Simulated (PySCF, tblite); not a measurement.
**C₆H₁₃BNP: geometry, infrared bands and NMR shifts**

What infrared bands and NMR shifts should C₆H₁₃BNP (`CCCB(P)CCC#N`) show?

The runs use tblite 0.8.0 and PySCF 2.14.0, with density-fitted response routines of our own; the level of theory stands in each step. All values are computed, except where a source is named. Atoms are numbered from 0 throughout.

## 1. The starting structure

22 atoms, charge 0, multiplicity 1; geometry from: force field or distance geometry start.

Bonds of the start (Å): C0–C1 1.50, C1–C2 1.53, C2–B3 1.61, B3–P4 1.95, B3–C5 1.60, C5–C6 1.49, C6–C7 1.49, C7–N8 1.15, C0–H9 1.12, C0–H10 1.11, C0–H11 1.11, C1–H12 1.13, C1–H13 1.11, C2–H14 1.07, C2–H15 1.14, P4–H16 1.47, P4–H17 1.47, C5–H18 1.12, C5–H19 1.10, C6–H20 1.12, C6–H21 1.11.

## 2. Relaxing the molecule with GFN2-xTB

What the job is given:

```
{"job": {"kind": "relax", "xc": "GFN2-xTB", "basis": "xTB"}, "charge": 0, "multiplicity": 1}
C     -2.527400    -0.423100    -0.805600
C     -2.263300     0.141700     0.558200
C     -0.836500    -0.153100     1.037800
B      0.182500     0.526900    -0.010200
P      0.003900     2.467900     0.033000
C      1.714400     0.068100    -0.030700
C      1.946000    -1.282400    -0.615600
C      3.415200    -1.511700    -0.543500
N      4.545100    -1.692700    -0.482000
H     -3.642300    -0.552000    -0.879400
H     -2.202800     0.262300    -1.619700
H     -2.090800    -1.438300    -0.889900
H     -2.986000    -0.293100     1.312900
H     -2.440500     1.240800     0.568800
H     -0.710800    -1.210600     1.148500
H     -0.727100     0.404500     2.021800
H      1.008900     3.098100    -0.832500
H      0.248700     2.795300     1.440700
H      2.077100     0.064500     1.032500
H      2.246200     0.796200    -0.668800
H      1.639800    -1.208300    -1.685800
H      1.389400    -2.081700    -0.091400
```

Command:

```
> OMP_NUM_THREADS=1 python probes_run.py task.json out
```

One launch serves the whole session: the jobs run in the order shown.

Log:

```text
step      E/eV     max force
  0    -708.32163    3.191
  1    -708.75988    2.554
  2    -709.10482    5.380
  3    -709.06173    8.578
  4    -709.44986    1.730
  5    -709.51614    0.548
  6    -709.56454    1.073
  7    -709.59695    0.821
  8    -709.61746    0.319
  9    -709.62874    0.229
 10    -709.63572    0.234
 11    -709.64309    0.244
 12    -709.65146    0.274
 13    -709.66109    0.261
 14    -709.67321    0.248
 15    -709.68773    0.310
 16    -709.70052    0.234
 17    -709.70980    0.171
 18    -709.71715    0.159
 19    -709.72390    0.241
 20    -709.73218    0.232
 21    -709.74141    0.188
 22    -709.75037    0.172
 23    -709.75855    0.199
 24    -709.76583    0.211
 25    -709.77131    0.163
 26    -709.77492    0.141
 27    -709.77781    0.143
 28    -709.78130    0.141
 29    -709.78647    0.208
 30    -709.79334    0.241
 31    -709.80004    0.336
 32    -709.80629    0.219
 33    -709.81383    0.177
 34    -709.82147    0.200
 35    -709.82809    0.197
 36    -709.83558    0.169
 37    -709.83958    0.131
 38    -709.84262    0.136
 39    -709.84584    0.149
 40    -709.84956    0.175
 41    -709.85341    0.189
 42    -709.85655    0.128
 43    -709.85940    0.123
 44    -709.86218    0.154
 45    -709.86491    0.145
 46    -709.86688    0.081
 47    -709.86833    0.080
 48    -709.86966    0.090
 49    -709.87115    0.110
 50    -709.87249    0.072
 51    -709.87340    0.081
 52    -709.87403    0.065
 53    -709.87466    0.078
 54    -709.87571    0.066
 55    -709.87646    0.056
 56    -709.87709    0.044
 57    -709.87752    0.047
 58    -709.87802    0.044
 59    -709.87856    0.045
 60    -709.87900    0.040
 61    -709.87926    0.028
 62    -709.87946    0.030
 63    -709.87969    0.030
 64    -709.87996    0.037
 65    -709.88019    0.030
 66    -709.88034    0.024
 67    -709.88046    0.024
 68    -709.88058    0.020
 69    -709.88070    0.021
 70    -709.88080    0.024
 71    -709.88090    0.024
 72    -709.88103    0.023
 73    -709.88117    0.026
 74    -709.88131    0.030
 75    -709.88144    0.028
 76    -709.88157    0.025
 77    -709.88171    0.029
 78    -709.88187    0.030
 79    -709.88203    0.025
 80    -709.88217    0.023
 81    -709.88229    0.024
 82    -709.88239    0.024
 83    -709.88248    0.021
 84    -709.88257    0.022
 85    -709.88267    0.023
 86    -709.88278    0.020
 87    -709.88289    0.023
 88    -709.88302    0.021
 89    -709.88316    0.024
 90    -709.88329    0.024
 91    -709.88341    0.022
 92    -709.88354    0.025
 93    -709.88372    0.026
 94    -709.88393    0.030
 95    -709.88412    0.038
 96    -709.88429    0.029
 97    -709.88448    0.036
 98    -709.88473    0.034
 99    -709.88500    0.038
100    -709.88524    0.026
101    -709.88544    0.034
102    -709.88570    0.035
103    -709.88601    0.049
104    -709.88629    0.039
105    -709.88644    0.049
106    -709.88665    0.031
107    -709.88693    0.052
108    -709.88719    0.051
109    -709.88736    0.145
110    -709.88759    0.039
111    -709.88779    0.068
112    -709.88802    0.080
113    -709.88821    0.037
114    -709.88833    0.032
115    -709.88840    0.028
116    -709.88849    0.023
117    -709.88865    0.025
118    -709.88885    0.028
119    -709.88901    0.025
120    -709.88913    0.049
121    -709.88927    0.028
122    -709.88946    0.031
123    -709.88988    0.042
124    -709.89017    0.051
125    -709.89043    0.036
126    -709.89059    0.130
127    -709.89085    0.050
128    -709.89111    0.032
129    -709.89127    0.017
130    -709.89135    0.022
131    -709.89143    0.024
132    -709.89155    0.056
133    -709.89174    0.079
134    -709.89203    0.080
135    -709.89238    0.056
136    -709.89268    0.055
137    -709.89295    0.074
138    -709.89327    0.106
139    -709.89358    0.089
140    -709.89388    0.070
141    -709.89418    0.047
142    -709.89451    0.038
143    -709.89490    0.041
144    -709.89532    0.042
145    -709.89564    0.038
146    -709.89589    0.038
147    -709.89605    0.045
148    -709.89623    0.043
149    -709.89640    0.031
150    -709.89655    0.029
151    -709.89669    0.031
152    -709.89683    0.026
153    -709.89696    0.024
154    -709.89706    0.024
155    -709.89714    0.042
156    -709.89723    0.027
157    -709.89731    0.016
158    -709.89739    0.017
159    -709.89751    0.019
160    -709.89761    0.022
161    -709.89769    0.018
162    -709.89773    0.034
163    -709.89776    0.012
164    -709.89779    0.012
165    -709.89782    0.014
166    -709.89784    0.012
167    -709.89787    0.011
168    -709.89790    0.010
169    -709.89794    0.012
170    -709.89797    0.012
171    -709.89801    0.014
172    -709.89805    0.017
173    -709.89810    0.017
174    -709.89815    0.019
175    -709.89821    0.014
176    -709.89826    0.013
177    -709.89830    0.014
178    -709.89834    0.013
179    -709.89838    0.013
180    -709.89841    0.008
```

Hardware: 1 thread of Arm Neoverse V1, shared host.

Along the way: (not every step is listed) (the energy doesn't fall at every step)

```tsv
step	energy from step 0 (eV)	largest force (eV/Å)
0	0.0000	3.1908
1	-0.4382	2.5540
2	-0.7832	5.3799
3	-0.7401	8.5781
4	-1.1282	1.7303
5	-1.1945	0.5479
6	-1.2429	1.0730
7	-1.2753	0.8210
8	-1.2958	0.3187
24	-1.4442	0.2108
40	-1.5279	0.1748
56	-1.5555	0.0442
72	-1.5594	0.0232
88	-1.5614	0.0214
104	-1.5647	0.0386
120	-1.5675	0.0492
136	-1.5711	0.0551
152	-1.5752	0.0258
168	-1.5763	0.0105
175	-1.5766	0.0145
176	-1.5766	0.0135
177	-1.5767	0.0145
178	-1.5767	0.0135
179	-1.5767	0.0130
180	-1.5768	0.0081
```

Close pairs (by a distance rule), those that changed most:

```tsv
bond	before (Å)	after (Å)	change (Å)
P4–H16	1.468	1.382	-0.086
P4–H17	1.466	1.382	-0.084
B3–P4	1.950	1.890	-0.059
C5–C6	1.490	1.539	+0.050
C6–C7	1.489	1.440	-0.049
C2–H15	1.136	1.097	-0.040
C1–H12	1.132	1.093	-0.039
C0–H9	1.125	1.087	-0.038
```

The next job starts from the end point, and lists it.

## 3. Vibrational analysis with GFN2-xTB

What the job is given:

```
{"job": {"kind": "ir", "xc": "GFN2-xTB", "basis": "xTB"}, "charge": 0, "multiplicity": 1}
C     -2.335268    -0.359143    -0.920527
C     -2.200249     0.099884     0.525156
C     -0.775962    -0.138447     1.048372
B      0.319393     0.750276     0.330648
P     -0.063750     2.556254    -0.075287
C      1.718586     0.191607    -0.161065
C      1.857359    -1.338147    -0.262305
C      3.157992    -1.696107    -0.765572
N      4.198302    -1.951128    -1.166098
H     -3.345953    -0.191813    -1.284551
H     -1.643318     0.193105    -1.554908
H     -2.111954    -1.420791    -1.008289
H     -2.917972    -0.439610     1.147747
H     -2.437858     1.166118     0.585589
H     -0.570240    -1.210027     0.992992
H     -0.765717     0.114083     2.115360
H      1.191056     3.092527     0.145562
H     -0.581551     2.956501     1.141452
H      2.495344     0.559933     0.520116
H      1.969672     0.628396    -1.134514
H      1.101249    -1.742813    -0.940529
H      1.730426    -1.801271     0.719802
```

Log:

```text
mode    cm-1     km/mol
  1       9.5      0.51
  2      48.4      2.18
  3      65.2      6.52
  4      88.3      2.72
  5     104.5      3.66
  6     148.9      0.65
  7     201.8      0.92
  8     210.1      7.24
  9     224.2      2.63
 10     264.1      3.50
 11     326.5      3.50
 12     345.9      0.95
 13     390.9      4.46
 14     429.1      1.25
 15     502.2     15.65
 16     579.4     19.99
 17     643.7      7.64
 18     683.6     22.17
 19     734.6     17.34
 20     781.4     62.50
 21     823.8     19.22
 22     895.8      6.04
 23     919.2     32.25
 24     938.3      9.09
 25     993.5     10.24
 26    1031.1     16.91
 27    1048.9     26.10
 28    1086.3     32.41
 29    1094.4     13.82
 30    1102.7     21.56
 31    1133.0     60.51
 32    1135.3     28.36
 33    1185.1     15.99
 34    1222.4     28.11
 35    1240.1      6.26
 36    1247.5      6.72
 37    1316.3      6.76
 38    1323.9      9.12
 39    1341.4      5.09
 40    1414.3      2.82
 41    1432.1      3.84
 42    1454.0     16.93
 43    1474.7      1.65
 44    1488.5      0.41
 45    1500.3      2.35
 46    1504.0      2.64
 47    2316.0     93.20
 48    2402.6    151.49
 49    2410.7    253.67
 50    2920.3      6.22
 51    2923.1     37.85
 52    2947.3     38.65
 53    2949.2     18.46
 54    2960.9     20.08
 55    2968.6     44.18
 56    2970.0      5.85
 57    2974.0     70.59
 58    3016.3     61.00
 59    3025.3     42.48
 60    3041.4     34.46
```

Which atoms move in the most intense modes:

```tsv
cm⁻¹	km/mol	atoms
781	62.5	C2 18 %, H15 17 %, B3 15 %
1133	60.5	B3 33 %, C1 13 %, C2 13 %
2316	93.2	H16 50 %, H17 47 %
2403	151.5	H17 50 %, H16 47 %
2411	253.7	C7 60 %, N8 39 %
2969	44.2	H12 57 %, H13 13 %, H14 13 %
2974	70.6	H14 71 %
3016	61.0	H10 88 %
```

## 4. NMR shieldings: PBE0/pcSseg-1

Same as in step 3 but for these lines:

```diff
@@ -1,2 +1,2 @@
-{"job": {"kind": "ir", "xc": "GFN2-xTB", "basis": "xTB"}, "charge": 0, "multiplicity": 1}
+{"job": {"kind": "nmr", "xc": "PBE0", "basis": "pcSseg-1"}, "charge": 0, "multiplicity": 1}
 C     -2.335268    -0.359143    -0.920527
```

Level: GIAO PBE0/pcSseg-1 NMR shielding, non-relativistic, gas phase.

Log:

```text
coarse grid: 18352 points
cycle   1  E = -656.6985202996  dE =  8.574e-01  |g| = 5.572e-01  |ddm| = 4.122e+00
cycle   2  E = -656.5746881950  dE =  1.238e-01  |g| = 9.478e-01  |ddm| = 1.322e+00
cycle   3  E = -656.7717830494  dE = -1.971e-01  |g| = 2.028e-01  |ddm| = 8.433e-01
cycle   4  E = -656.7807069750  dE = -8.924e-03  |g| = 4.885e-02  |ddm| = 1.738e-01
cycle   5  E = -656.7812386009  dE = -5.316e-04  |g| = 1.242e-02  |ddm| = 6.062e-02
cycle   6  E = -656.7812799261  dE = -4.133e-05  |g| = 2.786e-03  |ddm| = 1.881e-02
cycle   7  E = -656.7812818273  dE = -1.901e-06  |g| = 8.140e-04  |ddm| = 4.174e-03
final grid: 171216 points
cycle   8  E = -656.8326790820  dE = -6.279e-05  |g| = 9.379e-03  |ddm| = 4.440e-02
cycle   9  E = -656.8326717377  dE =  7.344e-06  |g| = 1.079e-02  |ddm| = 1.766e-02
cycle  10  E = -656.8327018177  dE = -3.008e-05  |g| = 8.021e-04  |ddm| = 1.018e-02
cycle  11  E = -656.8327019734  dE = -1.557e-07  |g| = 3.253e-04  |ddm| = 1.336e-03
cycle  12  E = -656.8327019904  dE = -1.702e-08  |g| = 1.925e-04  |ddm| = 3.608e-04
cycle  13  E = -656.8327019980  dE = -7.571e-09  |g| = 4.484e-05  |ddm| = 1.487e-04
cycle  14  E = -656.8327019985  dE = -4.900e-10  |g| = 7.866e-06  |ddm| = 4.964e-05
converged SCF energy = -656.8327019985

GIAO shielding tensors (ppm)
atom      isotropic    diamagn.    paramagn.     s11        s22        s33       span
  0 C      166.671     249.293     -82.622    152.946    161.161    185.905     32.959
  1 C      160.185     247.898     -87.713    151.442    160.606    168.509     17.067
  2 C      153.417     252.713     -99.296    129.824    148.940    181.487     51.663
  3 B       -0.641     192.175    -192.816    -73.348    -45.996    117.422    190.770
  4 P      525.389     968.786    -443.397    464.161    496.622    615.384    151.223
  5 C      153.870     254.492    -100.621    131.483    152.519    177.609     46.126
  6 C      172.572     246.306     -73.734    160.809    171.864    185.042     24.233
  7 C       61.176     257.260    -196.084    -60.556    -50.456    294.539    355.094
  8 N      -29.622     339.104    -368.726   -197.934   -188.631    297.701    495.635
  9 H       30.519      28.201       2.319     25.908     27.246     38.404     12.496
 10 H       31.029      31.680      -0.650     26.898     31.662     34.527      7.629
 11 H       31.010      31.059      -0.049     27.269     29.543     36.217      8.949
 12 H       29.845      29.872      -0.028     25.250     27.853     36.431     11.180
 13 H       29.897      31.668      -1.771     26.021     29.369     34.301      8.280
 14 H       30.028      34.679      -4.651     26.320     29.586     34.178      7.858
 15 H       30.304      32.138      -1.835     26.064     28.344     36.502     10.438
 16 H       29.422      30.786      -1.364     24.220     28.167     35.879     11.658
 17 H       29.170      30.866      -1.696     23.846     27.863     35.802     11.955
 18 H       29.787      32.138      -2.350     24.849     30.325     34.189      9.340
 19 H       29.358      33.185      -3.828     24.603     30.033     33.437      8.834
 20 H       29.582      30.451      -0.870     23.947     30.197     34.601     10.654
 21 H       29.222      29.242      -0.020     23.624     30.000     34.042     10.418
```

Wall time 70 s (1 thread of Arm Neoverse V1, shared host); peak memory 1 GiB.

Shifts follow as δ = σ(reference) − σ, with reference shieldings (ppm) from runs at the same level and on the same kind of geometry: ¹H TMS 31.72, ¹³C TMS 186.9, ¹⁵N NH3 267.7, ³¹P H3PO4 318.4, ¹¹B BF3·OEt2 100.1. The references are single molecules in the gas phase, so shifts against H2O, NH3, PH3, H3PO4 or CFCl3 are not on the usual liquid scales and can be off by tens of ppm. Atoms listed in one row are averaged.

```tsv
atoms	environment	σ (ppm)	δ (ppm)	δ scaled to CDCl3
C7	nitrile carbon	61.2	125.7	120.8
C2	sp3 CH2 bonded to B	153.4	33.5	30.8
C5	sp3 CH2 bonded to B	153.9	33.1	30.3
C1	sp3 CH2	160.2	26.7	24.2
C0	methyl carbon	166.7	20.3	17.9
C6	sp3 CH2 α to a nitrile	172.6	14.4	12.1
H16, H17	hydrogen on a phosphorus bonded to B	29.30	2.42	–
H20, H21	hydrogen on an sp3 CH2 α to a nitrile	29.40	2.32	2.29
H18, H19	hydrogen on an sp3 CH2 bonded to B	29.57	2.14	2.13
H12, H13	hydrogen on an sp3 CH2	29.87	1.85	1.85
H14, H15	hydrogen on an sp3 CH2 bonded to B	30.17	1.55	1.57
H9, H10, H11	hydrogen on a methyl carbon	30.85	0.86	0.92
B3	boron bonded to 2 C, P	-0.6	100.7	–
P4	phosphorus bonded to B, 2 H	525.4	-207.0	–
N8	nitrile nitrogen	-29.6	297.4	–
```

The scaled column applies a straight-line fit of computed shieldings to shifts measured in CDCl3 (root-mean-square error 0.16 ppm for H, 1.9 ppm for C).

The run also stored atomic charges by several schemes (e):

```tsv
atoms	Mulliken	IAO	Hirshfeld	ESP fit
C0	-0.28	-0.42	-0.12	-0.29
C1	-0.28	-0.23	-0.06	0.13
C2	-0.44	-0.40	-0.14	-0.22
B3	0.30	0.11	0.15	0.14
P4	-0.08	0.08	0.02	-0.35
C5	-0.48	-0.39	-0.13	0.07
C6	-0.22	-0.29	-0.04	-0.14
C7	0.06	0.14	0.08	0.31
N8	-0.25	-0.26	-0.24	-0.47
```

Mayer bond orders: C0–C1 1.05, C1–C2 1.05, C2–B3 0.99, B3–P4 1.19, B3–C5 0.98, C5–C6 1.03, C6–C7 1.03, C7–N8 3.07.

## 5. What came out

| quantity | value |
| --- | --- |
| strongest single infrared mode (GFN2-xTB) | 2411 cm⁻¹, 254 km/mol |
| zero-point energy (GFN2-xTB) | 111.4 kcal/mol |
| ¹³C shifts against TMS (PBE0/pcSseg-1) | 125.7, 33.5, 33.1, 26.7, 20.3, 14.4 ppm |
| ¹H shifts against TMS (PBE0/pcSseg-1, means over atoms taken as alike) | 2.42, 2.32, 2.14, 1.85, 1.55, 0.86 ppm |
| ¹¹B shifts against BF3·OEt2 (PBE0/pcSseg-1) | 100.7 ppm |
| ³¹P shifts against H3PO4 (PBE0/pcSseg-1) | -207.0 ppm |
| ¹⁵N shifts against NH3 (PBE0/pcSseg-1) | 297.4 ppm |

Relaxing lowered the energy by 1.577 eV in 180 steps; the close pair that moved most is P4–H16, from 1.468 to 1.382 Å. All 60 modes are real, so the xTB geometry is a minimum. The strongest single mode, at 2411 cm⁻¹, moves mainly C7 and N8. GFN2-xTB is a fitted tight-binding method: band positions and strengths are rough. Its intensities can rank the bands wrongly. C7 (nitrile carbon) lies farthest downfield among carbon, at 125.7 ppm; C≡N carbons fall here, among the sp2 signals but without a proton. At PBE0/pcSseg-1: Shielding is most anisotropic at N8 (span 496 ppm, paramagnetic term -369 ppm).
